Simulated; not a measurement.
# YMoO3 (element-swapped structure): how the settings move a single-point run

How sensitive is a single-point run of YMoO3 (element-swapped structure) to its settings? A reference run comes first, then two runs with altered input.

Computed with an electronic-structure code (reference: DFT r2SCAN, plane waves, PAW, scalar-relativistic, collinear spin, unless a step's input says otherwise).

2 further runs of the same task are left out: 1 that didn't finish, 1 set aside as unsound or not needed.

### 1 The starting structure

The structure is cubic, space group Pm-3m (No. 221). The conventional cell has a = 4.261 Å, b = 4.261 Å, c = 4.261 Å, α = 90.00°, β = 90.00°, γ = 90.00°. Mo (site symmetry m-3m) has 6 O at 2.13 Å as nearest neighbours. O (site symmetry 4/mmm) is surrounded by 2 Mo at 2.13 Å and 4 Y at 3.01 Å. Y (site symmetry m-3m) has 12 O at 3.01 Å as nearest neighbours.

Structure file:

```cif
data_structure
_symmetry_space_group_name_H-M 'P 1'
_symmetry_Int_Tables_number 1
_cell_length_a 4.2610
_cell_length_b 4.2610
_cell_length_c 4.2610
_cell_angle_alpha 90.000
_cell_angle_beta 90.000
_cell_angle_gamma 90.000
_cell_volume 77.36
loop_
_atom_site_label
_atom_site_type_symbol
_atom_site_fract_x
_atom_site_fract_y
_atom_site_fract_z
_atom_site_occupancy
Mo1 Mo 0.00000 0.00000 0.00000 1
O1 O 0.50000 0.00000 0.00000 1
O2 O 0.00000 0.50000 0.00000 1
O3 O 0.00000 0.00000 0.50000 1
Y1 Y 0.50000 0.50000 0.50000 1
```

### 2 The reference run

The input, input.yaml:

```yaml
crystal:
  lattice:
    - [4.2610105, 0.0, 0.0]
    - [0.0, 4.2610105, 0.0]
    - [0.0, 0.0, 4.2610105]
  atoms:
    - { symbol: Mo, position: [0.0, 0.0, 0.0], spin: 1.6 }
    - { symbol: O, position: [0.5, 0.0, 0.0] }
    - { symbol: O, position: [0.0, 0.5, 0.0] }
    - { symbol: O, position: [0.0, 0.0, 0.5] }
    - { symbol: "Y", position: [0.5, 0.5, 0.5] }
kpoints:
  mp_grid: { grid: [4, 4, 4], shift: [0, 0, 0] }
magnetization:
  spin_polarized: true
scf:
  occupations: { method: fermi_dirac }
hamiltonian:
  pseudopotentials: { kind: paw }
  xc: r2scan
basis:
  ecutwfc: 500
output:
  forces: true
  stress: true
  eigenvalues: true
```

Run with:

```sh
$ dft run input.yaml --threads 1 --pin off --max-ram 2560MiB --backend cpu --events-out ev --progress --plain --runs-dir out
```

Standard output, cut to the lines that bear on the results:

```text
Warning: RAYON_NUM_THREADS=1 ignored (pool sized by the plan → 1); use --threads N
[...]
Pseudopotentials: kind: paw
Pseudopotential: Mo, paw, valence charge 14, recommended cutoff 500 eV (meta_gga), Mo.paw
Pseudopotential: O, paw, valence charge 6, recommended cutoff 500 eV (meta_gga), O.paw
Pseudopotential: Y, paw, valence charge 11, recommended cutoff 500 eV (meta_gga), Y.paw
Functional definition: r2SCAN
[...]
Crystal: 5 atoms, lattice volume = 77.364 Å³
Basis set: ecut = 500 eV, 1935 PW (Γ), exchange–correlation on 128×128×128 points (64 copies of the dense FFT grid, shifted against one another)
Bands: 28, of which v1, the nominal top of the filled ones, is band 22 counted from 1 (21 counted from 0)
Symmetry: 48 space group operations
Space group: Pm-3m (ITA 221), of the structure as read, at distance tolerance 4.3e-5 Å
Magnetic group: BNS 221.92 (UNI 1594), of the structure as read, at distance tolerance 4.3e-5 Å
k-points: 10 of 64
[...]
Starting moments: Σ|m| = 1.6 μB on 1 of 5 sites
[...]
SCF iter   1: F=—  HF=-10534.231565 eV  |F-HF|=—  |Δ(HF+E_count)|=         —  Δρ=3.32e-2 (↑3.32e-2 ↓3.02e-2)  dr2=3.80e0  dr2_τ=8.96e-2  dr2_m=7.44e-2  M=1.635 μB ∫|m|=1.671 μB  β_m=1.00  ethr=3.10e-3  ⟨swp⟩=5.2  Hψ=1948  notcnv=0
[...]
spin=Collinear: Kerker preconditioning applied to the charge; magnetization (m = ρ↑ − ρ↓) channel mixes plain (no charge-response kernel on spin).
[...]
this state was not tested for a lower state beside it, because the mixer in use, unlike msr1, does not test its closes by its own steps (another_mixer; see scf.mixing.algorithm and scf.lower_state_search)
SCF converged after 15 iterations
Magnetization: 2.8449 μB (22.9225 up, 20.0775 down)
Absolute magnetization: 2.8789 μB (∫|ρ↑−ρ↓|, with the PAW one-centre terms)
Spin contamination: 0.0216 ħ² per cell (⟨S²⟩ above its minimum at these occupations)
Per-site moments (μB) at R_I (Å): [(1.560111194088391, 0.8788334156250002), (0.07513100304294207, 0.8788334156250002), (0.0751310030429431, 0.8788334156250002), (0.07513100304294298, 0.8788334156250002), (0.11348833183767501, 1.2428581354435462)]
Free energy (F): -10535.403969 eV
[...]
E sigma→0 (E₀):  -10535.380220 eV
Entropy (-TS):   -0.047497 eV (-9.499 meV/atom)
Fermi energy:    11.311167 eV
[...]
--- Forces (eV/Å), atoms counted from 1 ---
  atom   1  Mo    -0.00000000     0.00000000     0.00000000
  atom   2  O      0.00000000    -0.00000000     0.00000000
  atom   3  O      0.00000000     0.00000000     0.00000000
  atom   4  O      0.00000000    -0.00000000     0.00000000
  atom   5  Y      0.00000000     0.00000000     0.00000000
[...]
--- Stress (GPa, compression-positive) ---
      -24.178666      -0.000000       0.000000
        0.000000     -24.178666       0.000000
        0.000000       0.000000     -24.178666
  P = ⅓ Tr σ = -24.1787 GPa (-241.787 kbar)
--- Band table (eV; the first three rows and the last of 20) ---
[... band rows left out ...]
[...]
```

Wall time 12 s (1 thread of Arm Neoverse V2, shared host); peak memory 0.5 GiB.

### 3 Variant: occupations.method tetrahedron_uncorrected

input.yaml: that of step 2 with these lines changed.

```diff
@@ -16,3 +16,3 @@
 scf:
-  occupations: { method: fermi_dirac }
+  occupations: { method: tetrahedron_uncorrected }
 hamiltonian:
@@ -26 +26,5 @@
   eigenvalues: true
+  write_density: true
+  write_potential: true
+  elf: true
+  volumetric_format: npy
```

Run with:

```sh
$ dft run input.yaml --threads 1 --pin off --max-ram 2560MiB --backend cpu --events-out ev --progress --plain --runs-dir out
```

Standard output:

```text
Warning: RAYON_NUM_THREADS=1 ignored (pool sized by the plan → 1); use --threads N
band count auto-derived: 29 (N_el = 43.0; filled up to band 22; 28 by the electrons, moments and atoms)
Engine: dft, aarch64-unknown-linux-gnu
[... 5 set-up lines as earlier in the session ...]
  parameter k0 = 0.174
  parameter k1 = 0.065
  parameter a1 = 4.9479
  exchange = r2scan_x(k0 = k0, k1 = k1, a1 = a1)
  correlation = r2scan_c
Crystal: 5 atoms, lattice volume = 77.364 Å³
Basis set: ecut = 500 eV, 1935 PW (Γ), exchange–correlation on 128×128×128 points (64 copies of the dense FFT grid, shifted against one another)
Bands: 29, of which v1, the nominal top of the filled ones, is band 22 counted from 1 (21 counted from 0)
[... 2 set-up lines as earlier in the session ...]
Magnetic group: BNS 221.92 (UNI 1594), of the structure as read, at distance tolerance 4.3e-5 Å
k-points: 10 of 64
Non-local potential: Mo, projectors of the file, l = 0: 3, l = 1: 2, l = 2: 2, l = 3: 1
Non-local potential: O, projectors of the file, l = 0: 2, l = 1: 2, l = 2: 1
Non-local potential: Y, projectors of the file, l = 0: 3, l = 1: 2, l = 2: 2, l = 3: 1
PAW form: soft (Blöchl's): semilocal exchange-correlation on the pseudo side does not see the compensation charge
PAW frozen core: Mo, regenerated for the run's functional (the file was generated under x = pbe(κ = 0.804, μ = 0.2195149727645171), c = pbe(β = 0.06672455060314922))
PAW frozen core: O, regenerated for the run's functional (the file was generated under x = pbe(κ = 0.804, μ = 0.2195149727645171), c = pbe(β = 0.06672455060314922))
PAW frozen core: Y, regenerated for the run's functional (the file was generated under x = pbe(κ = 0.804, μ = 0.2195149727645171), c = pbe(β = 0.06672455060314922))
PAW one-centre angular grid: Mo, 590 points (default); XC on 160 Gauss nodes
PAW one-centre angular grid: O, 302 points (default); XC on 160 Gauss nodes
PAW one-centre angular grid: Y, 590 points (default); XC on 160 Gauss nodes
Initial density: superposition of atomic densities (chi_scale 0.1, normalization cell, long waves kept (reshape's long-wave potential 0.01 eV rms))
Starting moments: Σ|m| = 1.6 μB on 1 of 5 sites
Initial wavefunctions: pseudopotential atomic-orbital guess
Functional: x = r2scan, c = r2scan; τ floored in thin density (d = 2e-4 eV/Å³)
SCF iter   1: F=—  HF=-10535.654695 eV  |F-HF|=—  |Δ(HF+E_count)|=         —  Δρ=7.14e-2 (↑7.14e-2 ↓3.78e-2)  dr2=1.87e1  dr2_τ=2.87e-1  dr2_m=4.85e-1  M=1.186 μB ∫|m|=1.241 μB  β_m=0.30  ethr=3.10e-3  ⟨swp⟩=5.8  Hψ=2049  notcnv=0
preconditioner: auto → Kerker (q_TF=auto, 2.474 Å⁻¹)  [metal: no gap  n_scr=18 (ndim 8)  ℏωp=21.9 eV  f_vac=0.000]
spin=Collinear: Kerker preconditioning applied to the charge; magnetization (m = ρ↑ − ρ↓) channel mixes plain (no charge-response kernel on spin).
SCF iter   2: F=—  HF=-10534.357506 eV  |F-HF|=—  |Δ(HF+E_count)|=    1.30e0  Δρ=2.62e-2 (↑2.62e-2 ↓2.09e-2)  dr2=6.29e-1  dr2_τ=2.41e-1  dr2_m=1.50e-1  M=1.935 μB ∫|m|=1.958 μB  β_m=1.00  ethr=3.10e-3  ⟨swp⟩=2.2  Hψ=1208  notcnv=0  defer=9  κ⁻¹=1.0e0(r=1)
SCF iter   3: F=—  HF=-10534.991136 eV  |F-HF|=—  |Δ(HF+E_count)|=   6.34e-1  Δρ=2.42e-2 (↑2.42e-2 ↓1.79e-2)  dr2=4.91e-1  dr2_τ=2.44e-2  dr2_m=1.59e-1  M=2.672 μB ∫|m|=2.689 μB  β_m=1.00  ethr=1.46e-3  ⟨swp⟩=2.1  Hψ=1201  notcnv=0  defer=14  κ⁻¹=1.1e-3(r=2)
SCF iter   4: F=—  HF=-10535.246271 eV  |F-HF|=—  |Δ(HF+E_count)|=   2.55e-1  Δρ=7.22e-3 (↑5.85e-3 ↓7.22e-3)  dr2=3.36e-2  dr2_τ=3.75e-3  dr2_m=1.48e-2  M=2.922 μB ∫|m|=2.945 μB  β_m=1.00  ethr=1.14e-3  ⟨swp⟩=2.4  Hψ=1187  notcnv=0  defer=13  κ⁻¹=3.6e-4(r=3)
SCF iter   5: F=—  HF=-10535.295167 eV  |F-HF|=—  |Δ(HF+E_count)|=   4.89e-2  Δρ=3.78e-3 (↑3.39e-3 ↓3.78e-3)  dr2=1.60e-2  dr2_τ=5.78e-4  dr2_m=1.79e-3  M=2.982 μB ∫|m|=3.009 μB  β_m=1.20  ethr=7.82e-5  ⟨swp⟩=2.1  Hψ=1198  notcnv=0  defer=13
Mixer restart at iter 5: flushing history
spin-set hold released at iteration 5 (site moments contracting): the magnetisation degrees of freedom join the quasi-Newton model from the next iteration; the mixer history was flushed
SCF iter   6: F=—  HF=-10535.318768 eV  |F-HF|=—  |Δ(HF+E_count)|=   2.36e-2  Δρ=2.08e-3 (↑2.06e-3 ↓2.08e-3)  dr2=1.03e-2  dr2_τ=2.42e-4  dr2_m=7.75e-5  M=2.995 μB ∫|m|=3.024 μB  β_m=1.20  ethr=3.73e-5  ⟨swp⟩=2.2  Hψ=831  notcnv=0  defer=13  κ⁻¹=1.0e0(r=1)
SCF iter   7: F=—  HF=-10535.336868 eV  |F-HF|=—  |Δ(HF+E_count)|=   1.81e-2  Δρ=1.42e-3 (↑1.39e-3 ↓1.42e-3)  dr2=7.42e-3  dr2_τ=9.37e-5  dr2_m=9.54e-6  M=2.996 μB ∫|m|=3.026 μB  β_m=1.20  ethr=2.38e-5  ⟨swp⟩=2.0  Hψ=680  notcnv=0  defer=13  κ⁻¹=5.0e-2(r=2)
SCF iter   8: F=—  HF=-10535.349584 eV  |F-HF|=—  |Δ(HF+E_count)|=   1.27e-2  Δρ=4.76e-4 (↑4.58e-4 ↓4.76e-4)  dr2=2.70e-4  dr2_τ=1.61e-5  dr2_m=8.84e-5  M=2.994 μB ∫|m|=3.025 μB  β_m=1.20  ethr=1.73e-5  ⟨swp⟩=2.9  Hψ=1144  notcnv=0  defer=13  κ⁻¹=1.8e-2(r=3)
SCF iter   9: F=—  HF=-10535.349077 eV  |F-HF|=—  |Δ(HF+E_count)|=   5.07e-4  Δρ=3.35e-4 (↑3.35e-4 ↓2.56e-4)  dr2=1.64e-4  dr2_τ=6.15e-6  dr2_m=9.57e-6  M=2.994 μB ∫|m|=3.025 μB  β_m=1.20  ethr=6.27e-7  ⟨swp⟩=2.1  Hψ=1065  notcnv=0  defer=14  κ⁻¹=1.6e-2(r=4)
SCF iter  10: F=—  HF=-10535.349980 eV  |F-HF|=—  |Δ(HF+E_count)|=   9.03e-4  Δρ=2.18e-4 (↑2.18e-4 ↓1.87e-4)  dr2=8.41e-5  dr2_τ=2.40e-6  dr2_m=1.65e-6  M=2.995 μB ∫|m|=3.025 μB  β_m=1.20  ethr=3.82e-7  ⟨swp⟩=2.6  Hψ=932  notcnv=0  defer=14  κ⁻¹=1.5e-3(r=5)
SCF iter  11: F=—  HF=-10535.350581 eV  |F-HF|=—  |Δ(HF+E_count)|=   6.01e-4  Δρ=9.07e-5 (↑9.07e-5 ↓6.29e-5)  dr2=1.09e-5  dr2_τ=5.38e-7  dr2_m=1.04e-6  M=2.995 μB ∫|m|=3.026 μB  β_m=1.20  ethr=1.96e-7  ⟨swp⟩=2.6  Hψ=1193  notcnv=0  defer=14  κ⁻¹=2.9e-4(r=6)
SCF iter  12: F=—  HF=-10535.350612 eV  |F-HF|=—  |Δ(HF+E_count)|=   3.13e-5  Δρ=4.82e-5 (↑4.82e-5 ↓4.41e-5)  dr2=3.02e-6  dr2_τ=1.23e-7  dr2_m=3.52e-8  M=2.995 μB ∫|m|=3.025 μB  β_m=1.20  ethr=2.53e-8  ⟨swp⟩=2.2  Hψ=1060  notcnv=0  defer=14  κ⁻¹=1.5e-4(r=7)
SCF iter  13: F=—  HF=-10535.350629 eV  |F-HF|=—  |Δ(HF+E_count)|=   1.74e-5  Δρ=2.11e-5 (↑2.11e-5 ↓2.02e-5)  dr2=5.84e-7  dr2_τ=1.70e-8  dr2_m=6.64e-9  M=2.995 μB ∫|m|=3.025 μB  β_m=1.20  ethr=7.02e-9  ⟨swp⟩=2.3  Hψ=1146  notcnv=0  defer=14  κ⁻¹=4.0e-5(r=8)
SCF iter  14: F=—  HF=-10535.350629 eV  |F-HF|=—  |Δ(HF+E_count)|=   1.32e-7  Δρ=1.11e-5 (↑1.11e-5 ↓1.10e-5)  dr2=1.46e-7  dr2_τ=4.39e-9  dr2_m=6.60e-10  M=2.995 μB ∫|m|=3.025 μB  β_m=1.20  ethr=1.36e-9  ⟨swp⟩=2.0  Hψ=1123  notcnv=0  defer=14  κ⁻¹=6.3e-6(r=8)
SCF iter  15: F=-10535.350630 eV  HF=-10535.350630 eV  |F-HF|=1.41e-7  |Δ(HF+E_count)|=   8.87e-7  Δρ=4.48e-6 (↑4.18e-6 ↓4.48e-6)  dr2=3.04e-8  dr2_τ=7.64e-10  dr2_m=3.88e-10  M=2.995 μB ∫|m|=3.025 μB  ethr=2.33e-10  ⟨swp⟩=8.7  Hψ=3134  notcnv=0
SCF 1 converged in 15 iterations: F = -10535.350630 eV  dr2 = 3.04e-8
this state was not tested for a lower state beside it, because the mixer in use, unlike msr1, does not test its closes by its own steps (another_mixer; see scf.mixing.algorithm and scf.lower_state_search)
SCF converged after 15 iterations
Magnetization: 2.9948 μB (22.9974 up, 20.0026 down)
Absolute magnetization: 3.0308 μB (∫|ρ↑−ρ↓|, with the PAW one-centre terms)
Spin contamination: 0.0107 ħ² per cell (⟨S²⟩ above its minimum at these occupations)
Per-site moments (μB) at R_I (Å): [(1.6225984129832822, 0.8788334156250002), (0.07485788156329316, 0.8788334156250002), (0.07485788156329372, 0.8788334156250002), (0.07485788156329357, 0.8788334156250002), (0.14605130967139723, 1.2428581354435462)]
Free energy (F): -10535.350630 eV
Harris-Foulkes:  -10535.350630 eV  (|F-HF|=1.41e-7)
Internal energy: -10535.348549 eV  (E = F + TS)
E sigma→0 (E₀):  -10535.350630 eV
Entropy (-TS):   -0.002081 eV (-0.416 meV/atom)
Fermi energy:    11.346259 eV
--- Per-component energies (eV) ---
  E_band       = -337.524460
  E_kinetic    = 1254.063020
  E_local      = -2886.016395  (includes V_loc(G=0)·N_el)
  E_nonlocal   = 334.542303
  E_hartree    = 1000.501824
  E_xc         = -561.893261
  E_vxc        = -787.968991  (∫ρ·V_xc dr)
  E_paw        = -6537.124179  (= ΣΔE_a)
  E_vpaw       = -302.566563  (= ΣTr[D̂ρ^β])
  E_aug_tail   = 0.003181  (compensation charges beyond the density's cutoff)
  E_vtau       = 49.413035  (kinetic-family band-sum trace: ∫τ·v_τ [+ j·A + Jᵃ·Aᵃ] dr)
  E_ewald      = -3138.954063
  E_core_change = -0.470980  (= ΣΔE_core)
  E_smearing   = -0.002081  (= −TS)
  E_closure    = -0.000000  (closes the sum)
  Σ components = -10535.350630   (vs F -10535.350630, Δ=0.00e0)
--- Forces (eV/Å), atoms counted from 1 ---
  atom   1  Mo    -0.00000000     0.00000000    -0.00000000
  atom   2  O      0.00000000    -0.00000000     0.00000000
  atom   3  O      0.00000000    -0.00000000     0.00000000
  atom   4  O      0.00000000    -0.00000000    -0.00000000
  atom   5  Y      0.00000000    -0.00000000     0.00000000
  max |Σ_I F_I| component: 2.53e-29 eV/Å
--- Stress (GPa, compression-positive) ---
      -23.485790       0.000000       0.000000
        0.000000     -23.485790       0.000000
        0.000000       0.000000     -23.485790
  P = ⅓ Tr σ = -23.4858 GPa (-234.858 kbar)
--- Band table (eV; the first three rows and the last of 20) ---
  k-point 0 ↑: bands = ["-53.2538", "-36.3378", "-26.7446", "-26.7446", "-26.7446", "-15.4769", "-15.4769", "-15.4769", "-9.5170", "-8.9028", "-8.9028", "5.6205", "5.6205", "5.6205", "7.0602", "7.0602", "7.0602", "7.5638", "7.5638", "7.5638", "8.8407", "8.8407", "8.8407", "10.8455", "10.8455", "11.1973", "12.6612", "12.6617", "12.6617"]
  k-point 1 ↑: bands = ["-53.2536", "-36.3370", "-26.7616", "-26.7440", "-26.7440", "-15.5077", "-15.4750", "-15.4750", "-9.3620", "-8.8937", "-8.7879", "4.9450", "5.5790", "5.5790", "6.2917", "6.3296", "6.3296", "6.6480", "7.4047", "7.4047", "8.9342", "10.0079", "10.0079", "11.3590", "11.5242", "12.3315", "12.4831", "12.6660", "12.9756"]
  k-point 2 ↑: bands = ["-53.2534", "-36.3362", "-26.7786", "-26.7433", "-26.7433", "-15.5381", "-15.4732", "-15.4732", "-9.2299", "-8.8845", "-8.6359", "4.1453", "5.6434", "5.6450", "5.6450", "5.7415", "5.7415", "6.3194", "7.3372", "7.3372", "9.0364", "10.9140", "10.9140", "11.9494", "12.1426", "12.2982", "12.6681", "13.2481", "13.2481"]
  k-point 9 ↓: bands = ["-51.3480", "-36.2154", "-24.6079", "-24.6079", "-24.6079", "-15.3545", "-15.3545", "-15.3545", "-8.4326", "-8.4326", "-8.4326", "4.2828", "4.4694", "4.4694", "4.8450", "4.8450", "4.8450", "8.1932", "8.1932", "8.1932", "11.9809", "11.9809", "11.9809", "13.1938", "13.1938", "14.5638", "14.5638", "14.5638", "14.8215"]
```

Wall time 13 s (1 thread of Arm Neoverse V2, shared host); peak memory 0.49 GiB.

Changing the smearing moves the energy by +5.9 meV/atom (σ→0 values), and the pressure goes from -24.2 to -23.5 GPa and the absolute moment goes from 2.88 to 3.03 μB.

### 4 Changing settings: symmetry.detect false

input.yaml: that of step 2 with these lines changed.

```diff
@@ -11,2 +11,3 @@
     - { symbol: "Y", position: [0.5, 0.5, 0.5] }
+  symmetry: { detect: false }
 kpoints:
@@ -26 +27,5 @@
   eigenvalues: true
+  write_density: true
+  write_potential: true
+  elf: true
+  volumetric_format: npy
```

Run with:

```sh
$ dft run input.yaml --threads 1 --pin off --max-ram 2560MiB --backend cpu --events-out ev --progress --plain --runs-dir out
```

Standard output, cut to the lines that bear on the results:

```text
Warning: RAYON_NUM_THREADS=1 ignored (pool sized by the plan → 1); use --threads N
[...]
[... 5 set-up lines as earlier in the session ...]
[...]
Crystal: 5 atoms, lattice volume = 77.364 Å³
Basis set: ecut = 500 eV, 1935 PW (Γ), exchange–correlation on 128×128×128 points (64 copies of the dense FFT grid, shifted against one another)
Bands: 28, of which v1, the nominal top of the filled ones, is band 22 counted from 1 (21 counted from 0)
Symmetry: 1 space group operations
k-points: 36 of 64 (time reversal used)
[...]
Starting moments: Σ|m| = 1.6 μB on 1 of 5 sites
[...]
Per-site moments (μB) at R_I (Å): [(1.56011187518946, 0.8788334156250002), (0.07513067477339631, 0.8788334156250002), (0.07513061385197113, 0.8788334156250002), (0.07513062907121038, 0.8788334156250002), (0.11349014854601809, 1.2428581354435462)]
Free energy (F): -10535.403969 eV
[...]
E sigma→0 (E₀):  -10535.380220 eV
Entropy (-TS):   -0.047497 eV (-9.499 meV/atom)
Fermi energy:    11.311163 eV
[...]
--- Forces (eV/Å), atoms counted from 1 ---
  atom   1  Mo    -0.00000002     0.00000004     0.00000008
  atom   2  O     -0.00000001     0.00000001    -0.00000001
  atom   3  O     -0.00000002     0.00000001    -0.00000002
  atom   4  O     -0.00000001    -0.00000001     0.00000001
  atom   5  Y      0.00000000    -0.00000000    -0.00000002
[...]
--- Stress (GPa, compression-positive) ---
      -24.178641       0.000003      -0.000000
        0.000003     -24.178660       0.000000
       -0.000000       0.000000     -24.178658
  P = ⅓ Tr σ = -24.1787 GPa (-241.787 kbar)
--- Band table (eV; the first three rows and the last of 72) ---
[... band rows left out ...]
[...]
```

Run time: 69 s. Hardware: 1 thread of Arm Neoverse V2, shared host; peak memory 0.54 GiB.

Energy and cycle count are those of the reference, so the change (use of symmetry) left the result and the number of cycles as they were.

### 5 Side by side

| run | ending | energy change | pressure (GPa) | abs. moment (μB) | force (eV/Å) | cycles | time |
| --- | --- | --- | --- | --- | --- | --- | --- |
| reference | converged | 0 | -24.2 | 2.88 | 0.00 | 15 | 12 s |
| 1: occupations.method tetrahedron_uncorrected | converged | +5.9 meV/atom (σ→0) | -23.5 | 3.03 | 0.00 | 15 | 13 s |
| 2: symmetry.detect false | converged | 0.0 meV/atom | -24.2 | 2.88 | 0.00 | 15 | 69 s |

Times don't compare one to one where runs were asked for different outputs or read a saved state (see the inputs); cycles may leave out searches for a lower state.

Residual by cycle in the longest SCF loop of each run; runs are numbered as in the table. The quantity is the density residual dr2, in eV.

| cycle | reference | run 1 | run 2 |
| --- | --- | --- | --- |
| 1 | 3.8 | 18.7 | 3.81 |
| 2 | 1.51 | 0.629 | 1.52 |
| 4 | 0.166 | 0.0336 | 0.166 |
| 5 | 0.135 | 0.016 | 0.134 |
| 6 | 0.0544 | 0.0103 | 0.0546 |
| 7 | 0.00497 | 0.00742 | 0.0049 |
| 9 | 4.0e-4 | 1.6e-4 | 4.0e-4 |
| 10 | 2.5e-5 | 8.4e-5 | 2.7e-5 |
| 11 | 1.4e-5 | 1.1e-5 | 1.5e-5 |
| 12 | 1.4e-6 | 3.0e-6 | 1.8e-6 |
| 14 | 2.3e-8 | 1.5e-7 | 3.2e-8 |
| 15 | 2.2e-8 | 3.0e-8 | 2.3e-8 |

**Reading.** The pressure spans -24.2 to -23.5 GPa over the reference and the converged variants. Of the variants the dearest is «symmetry.detect false» (69 s), the cheapest «occupations.method tetrahedron_uncorrected» (13 s), on a shared host. The structure is not at rest: the sound run finds -24 GPa, so these are no properties of the relaxed crystal. 

The reference has limits of its own: its magnetic state comes from one start and may not be the lowest; the structure is made up and not relaxed.
